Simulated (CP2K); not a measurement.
# C2H2FSi (SMILES C#C[SiH]F): UPBE-D3(BJ)/DZVP-MOLOPT-PBE0-GTH (core potential, ngrids 5, three body dispersion yes)

What is the energy difference between two shapes of C2H2FSi at UPBE-D3(BJ)/DZVP-MOLOPT-PBE0-GTH (core potential, ngrids 5, three body dispersion yes)? 

The results are computed with CP2K 2026.2.

1 further run of the same task is left out (set aside as unsound or not needed).

## Step 1: Starting point

C2H2FSi: 6 atoms, total charge 0, spin state doublet. As SMILES, `C#C[SiH]F`. The coordinates come from a PBE0-D4/def2-TZVP relaxation.

Bond lengths: C1–C2 1.209 Å, C2–Si3 1.806 Å, Si3–F4 1.599 Å, C1–H5 1.066 Å, Si3–H6 1.485 Å. Angles: C1–C2–Si3 173.2°, C2–Si3–F4 109.8°, C2–C1–H5 179.1°, C2–Si3–H6 111.2°, F4–Si3–H6 108.3°.

## Step 2: The energy at UPBE-D3(BJ)/DZVP-MOLOPT-PBE0-GTH (core potential, ngrids 5, three body dispersion yes)

Contents of run.inp:

```
&FORCE_EVAL
  METHOD Quickstep
  &DFT
    BASIS_SET_FILE_NAME BASIS_MOLOPT_UZH
    POTENTIAL_FILE_NAME POTENTIAL_UZH
    MULTIPLICITY 2
    SPIN_POLARIZED T
    # Quickstep
    &QS
      METHOD GAPW
      EPS_DEFAULT 1.0E-10
    &END
    # plane-wave cutoff in Ry
    &MGRID
      CUTOFF 320
      REL_CUTOFF 60
      NGRIDS 5
    &END
    &POISSON
      PERIODIC NONE
      POISSON_SOLVER MULTIPOLE
    &END
    # SCF settings
    &SCF
      SCF_GUESS ATOMIC
      EPS_SCF 1.0E-05
      MAX_SCF 40
      &OT
        MINIMIZER DIIS
        PRECONDITIONER FULL_ALL
      &END
      &OUTER_SCF
        EPS_SCF 1.0E-05
        MAX_SCF 2
      &END
    &END
    # functional
    &XC
      &XC_FUNCTIONAL
        &GGA_X_PBE
        &END
        &GGA_C_PBE
        &END
      &END
      &VDW_POTENTIAL
        POTENTIAL_TYPE PAIR_POTENTIAL
        &PAIR_POTENTIAL
          TYPE DFTD3(BJ)
          PARAMETER_FILE_NAME dftd3.dat
          REFERENCE_FUNCTIONAL PBE
          R_CUTOFF 15
          CALCULATE_C9_TERM T
        &END
      &END
    &END
    # extra output
    &PRINT
      &MOMENTS
        PERIODIC F
        REFERENCE COM
        MAX_MOMENT 1
      &END
      &MO_CUBES
        NLUMO 2
        NHOMO -1
        WRITE_CUBE F
      &END
      &HIRSHFELD OFF
      &END
    &END
  &END
  # atoms, cell and kinds
  &SUBSYS
    # box in angstrom
    &CELL
      ABC 7.8 10 11.8
      PERIODIC NONE
    &END
    &COORD
      UNIT bohr
      C      0.2231767    -1.2850138    -3.0343332
      C      0.2275230    -0.4038345    -0.9261548
      Si     0.6392943     0.8819352     2.2087119
      F     -0.9032891    -0.7791341     4.2080421
      H      0.1895395    -2.0582897    -4.8949576
      H     -0.2968760     3.5232054     2.3513862
    &END
    &TOPOLOGY
      &CENTER_COORDINATES
      &END
    &END
    &KIND C
      BASIS_SET DZVP-MOLOPT-PBE0-GTH-q4
      POTENTIAL GTH-PBE0-q4
    &END
    &KIND Si
      BASIS_SET DZVP-MOLOPT-PBE0-GTH-q4
      POTENTIAL GTH-PBE0-q4
    &END
    &KIND F
      BASIS_SET DZVP-MOLOPT-PBE0-GTH-q7
      POTENTIAL GTH-PBE0-q7
    &END
    &KIND H
      BASIS_SET DZVP-MOLOPT-PBE0-GTH-q1
      POTENTIAL GTH-PBE0-q1
    &END
  &END
&END
&GLOBAL
  PROJECT_NAME run
  RUN_TYPE ENERGY
  PRINT_LEVEL MEDIUM
&END
```

Command:

```console
$ OMP_NUM_THREADS=1 cp2k.psmp -i run.inp > run.out 2>&1
```

What it wrote, shortened:

```text
CP2K| version string:                                       CP2K version 2026.2
[...]
 GLOBAL| Method name                                                        CP2K
[...]
 GLOBAL| Run type                                                         ENERGY
[...]
 DFT| Spin unrestricted (spin-polarized) Kohn-Sham calculation               UKS
 DFT| Multiplicity                                                             2
[...]
 DFT| Charge                                                                   0
[...]
 FUNCTIONAL| GGA_X_PBE:
[...]
 FUNCTIONAL| GGA_C_PBE:
[...]
 QS| Method:                                                                GAPW
[...]
 QS| Density cutoff [a.u.]:                                                160.0
[...]
 QS| Relative density cutoff [a.u.]:                                        30.0
[...]
                             - Atoms:                                          6
[...]
                             - Spherical basis functions:                     62
[...]
 Number of electrons:                                                         11
[...]
     1 OT DIIS     0.15E+00    1.3     0.19031857       -38.1531862462 -3.82E+01
[...]
    38 OT DIIS     0.15E+00    1.4     0.00000785       -40.6439779748 -4.68E-08
  *** SCF run converged in    38 steps ***
[...]
  Overlap energy of the core charge distribution:               0.00001493909253
  Self energy of the core charge distribution:               -105.06713178061464
  Core Hamiltonian energy:                                     29.67733864870794
  Hartree energy:                                              49.25461553145161
  Exchange-correlation energy:                                 -8.80697414411868
  Dispersion energy:                                           -0.00396528386568
[...]
                     Mulliken Population Analysis
 #  Atom  Element  Kind  Atomic population (alpha,beta) Net charge  Spin moment
       1     C        1         2.082653     1.935578    -0.018230     0.147075
       2     C        1         2.057987     2.106266    -0.164253    -0.048279
       3     Si       2         2.154256     1.325629     0.520115     0.828626
       4     F        3         3.680804     3.653471    -0.334275     0.027333
       5     H        4         0.486853     0.489246     0.023901    -0.002394
       6     H        4         0.537448     0.489809    -0.027257     0.047639
 # Total charge and spin       11.000000    10.000000     0.000000     1.000000
[...]
  Dipole moment [Debye]
    X=  0.7363770E+00 Y=  0.5357585E+00 Z= -0.1398826E+01  Total=      1.6691318
[...]
 HOMO - LUMO gap [eV] :    4.156351
 ENERGY| Total FORCE_EVAL ( QS ) energy [hartree]            -40.643977974765455
[...]
```

It took 55 s on 1 thread of Arm Neoverse V2, shared host; peak memory 0.76 GiB.

## Step 3: The distorted shape

Contents of mol.inp:

```
&global
 project mol
 run_type ENERGY
 print_level MEDIUM
&end global
&force_eval
 method Quickstep
 &dft
  basis_set_file_name BASIS_MOLOPT_UZH
  potential_file_name POTENTIAL_UZH
  multiplicity 2
  unrestricted_kohn_sham T
  &qs
   method GAPW
   eps_default 1.0E-10
  &end qs
  &mgrid
   cutoff 320
   rel_cutoff 60
   ngrids 5
  &end mgrid
  &poisson
   periodic NONE
   poisson_solver MULTIPOLE
  &end poisson
  &scf
   scf_guess ATOMIC
   eps_scf 1.0E-05
   max_scf 40
   &ot
    minimizer DIIS
    preconditioner FULL_ALL
   &end ot
   &outer_scf
    eps_scf 1.0E-05
    max_scf 2
   &end outer_scf
  &end scf
  &xc
   &xc_functional
    &gga_x_pbe
    &end gga_x_pbe
    &gga_c_pbe
    &end gga_c_pbe
   &end xc_functional
   &vdw_potential
    potential_type PAIR_POTENTIAL
    &pair_potential
     type DFTD3(BJ)
     parameter_file_name dftd3.dat
     reference_functional PBE
     r_cutoff 15
     calculate_c9_term T
    &end pair_potential
   &end vdw_potential
  &end xc
  &print
   &moments
    periodic F
    reference COM
    max_moment 1
   &end moments
   &mo_cubes
    nlumo 2
    nhomo -1
    write_cube F
   &end mo_cubes
   &hirshfeld OFF
   &end hirshfeld
  &end print
 &end dft
 &subsys
  &cell
   abc 7.8 9.9 11.8
   periodic NONE
  &end cell
  &coord
   UNIT bohr
   C      0.1985308    -1.2216494    -3.0827291
   C      0.1913008    -0.4618245    -0.8672709
   Si     0.6702311     0.9027241     2.2357633
   F     -0.9214985    -0.7731021     4.1977375
   H      0.1783977    -2.0921063    -4.9497559
   H     -0.3538682     3.4473367     2.4134089
  &end coord
  &topology
   &center_coordinates
   &end center_coordinates
  &end topology
  &kind C
   basis_set DZVP-MOLOPT-PBE0-GTH-q4
   potential GTH-PBE0-q4
  &end kind
  &kind Si
   basis_set DZVP-MOLOPT-PBE0-GTH-q4
   potential GTH-PBE0-q4
  &end kind
  &kind F
   basis_set DZVP-MOLOPT-PBE0-GTH-q7
   potential GTH-PBE0-q7
  &end kind
  &kind H
   basis_set DZVP-MOLOPT-PBE0-GTH-q1
   potential GTH-PBE0-q1
  &end kind
 &end subsys
&end force_eval
```

Command:

```console
$ OMP_NUM_THREADS=1 cp2k.psmp -i mol.inp > mol.out 2>&1
```

What it wrote, shortened:

```text
CP2K| version string:                                       CP2K version 2026.2
[...]
 GLOBAL| Method name                                                        CP2K
[...]
 GLOBAL| Run type                                                         ENERGY
[...]
 DFT| Spin unrestricted (spin-polarized) Kohn-Sham calculation               UKS
 DFT| Multiplicity                                                             2
[...]
 DFT| Charge                                                                   0
[...]
 FUNCTIONAL| GGA_X_PBE:
[...]
 FUNCTIONAL| GGA_C_PBE:
[...]
 QS| Method:                                                                GAPW
[...]
 QS| Density cutoff [a.u.]:                                                160.0
[...]
 QS| Relative density cutoff [a.u.]:                                        30.0
[...]
                             - Atoms:                                          6
[...]
                             - Spherical basis functions:                     62
[...]
 Number of electrons:                                                         11
[...]
     1 OT DIIS     0.15E+00    1.3     0.19152689       -38.2064055286 -3.82E+01
[...]
    34 OT DIIS     0.15E+00    1.4     0.00000775       -40.6428434936 -3.54E-08
  *** SCF run converged in    34 steps ***
[...]
  Overlap energy of the core charge distribution:               0.00000806068942
  Self energy of the core charge distribution:               -105.06713178061464
  Core Hamiltonian energy:                                     29.57278360734577
  Hartree energy:                                              49.35406414114076
  Exchange-correlation energy:                                 -8.78069412853176
  Dispersion energy:                                           -0.00395273269808
[...]
  Dipole moment [Debye]
    X=  0.8824919E+00 Y=  0.6046559E+00 Z= -0.1392040E+01  Total=      1.7556128
[...]
 HOMO - LUMO gap [eV] :    3.924087
 ENERGY| Total FORCE_EVAL ( QS ) energy [hartree]            -40.642843493584117
[...]
```

Run time: 49 s. Hardware: 1 thread of Arm Neoverse V2, shared host; peak memory 0.76 GiB.

## Step 4: Outcome

At UPBE-D3(BJ)/DZVP-MOLOPT-PBE0-GTH (core potential, ngrids 5, three body dispersion yes):

| quantity | value |
| --- | --- |
| first shape: total energy | -40.64398 Eh |
| first shape: dipole moment | 1.67 D |
| first shape: HOMO energy (highest over α and β) | -5.20 eV |
| first shape: LUMO energy (lowest over α and β) | -3.26 eV |
| first shape: dispersion energy | -10.41 kJ/mol |
| first shape: ⟨S²⟩ | 0.754 |
| distorted shape: total energy | -40.64284 Eh |
| distorted shape: dipole moment | 1.76 D |
| distorted shape: HOMO energy (highest over α and β) | -5.32 eV |
| distorted shape: LUMO energy (lowest over α and β) | -3.39 eV |
| distorted shape: dispersion energy | -10.38 kJ/mol |
| distorted shape: ⟨S²⟩ | 0.755 |
| energy change with the atoms displaced | 0.031 eV |

What this shows: With the atoms displaced the energy rises by 0.03 eV (0.7 kcal/mol). The first shape isn't relaxed at this level, so the change isn't measured from a minimum.
